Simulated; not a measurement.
What does this script print? It uses the program's Python interface.

The script, `tae.py`:
```python
# -*- coding: utf-8 -*-
'''Atomisation energy of ClFHSSi at the given geometry.'''

from collections import Counter
from dataclasses import dataclass

import dft as az


@dataclass(frozen=True)
class RunConfig:
    basis: str = 'def2-TZVP'
    level: str = 'MP2'


cfg = RunConfig()


def energy(molecule, charge=0, unpaired=0):
    calc = molecule.calculation().basis(gaussian=cfg.basis).correlation(cfg.level)
    if charge:
        calc = calc.charge(charge)
    if unpaired:
        calc = calc.spin('collinear', total=unpaired)
    return calc.run().report['free_energy_ev']


def main():
    geometry_ang = [
        ('F', (1.3921, 0.7806, -0.8144)),
        ('Si', (0.1786, -0.2833, -0.863)),
        ('S', (-1.5482, 0.5403, 0.1462)),
        ('Cl', (0.892, -1.8995, 0.2039)),
        ('H', (-0.8646, 0.7883, 1.286)),
    ]
    molecule = az.Crystal.molecule()
    for symbol, xyz in geometry_ang:
        molecule = molecule.atom(symbol, xyz)

    # Hund ground states
    unpaired = {'F': 1, 'Si': 2, 'S': 2, 'Cl': 1, 'H': 1}
    counts = Counter(site.symbol for site in molecule.cartesian_sites)
    atom_energy = {s: energy(az.Crystal.molecule().atom(s, (0, 0, 0)), 0, unpaired[s]) for s in counts}
    whole = energy(molecule, 0, 1)
    for s, e in atom_energy.items():
        print(f'{s:2s} x{counts[s]}  {e:14.5f} eV')
    print(f'ClFHSSi: {whole:.5f} eV')
    split = sum(counts[s] * e for s, e in atom_energy.items()) - whole
    print(f'atomisation energy (no zero-point term): {23.060548 * split:.1f} kcal/mol, {split / sum(counts.values()):.3f} eV an atom')


if __name__ == '__main__':
    main()
```

```console
$ python tae.py
F  x1     -2710.51497 eV
Si x1     -7861.52477 eV
S  x1    -10819.68585 eV
Cl x1    -12507.22711 eV
H  x1       -13.60052 eV
ClFHSSi: -33929.11469 eV
atomisation energy (no zero-point term): 381.9 kcal/mol, 3.312 eV an atom
```

381.9 kcal/mol from the electronic energies, without the zero-point term.

Total energies depend on the basis set; only differences at equal settings carry meaning. The geometry is a force-field or estimated start, not a minimum of this method, and the basis set is short of its limit. All parts are taken at fixed geometry, without zero-point energy. The species is open-shell (spin multiplicity 2). The whole script took 6.5 s on 1 thread of Arm Neoverse V1 (shared host), peak memory 0.39 GiB.
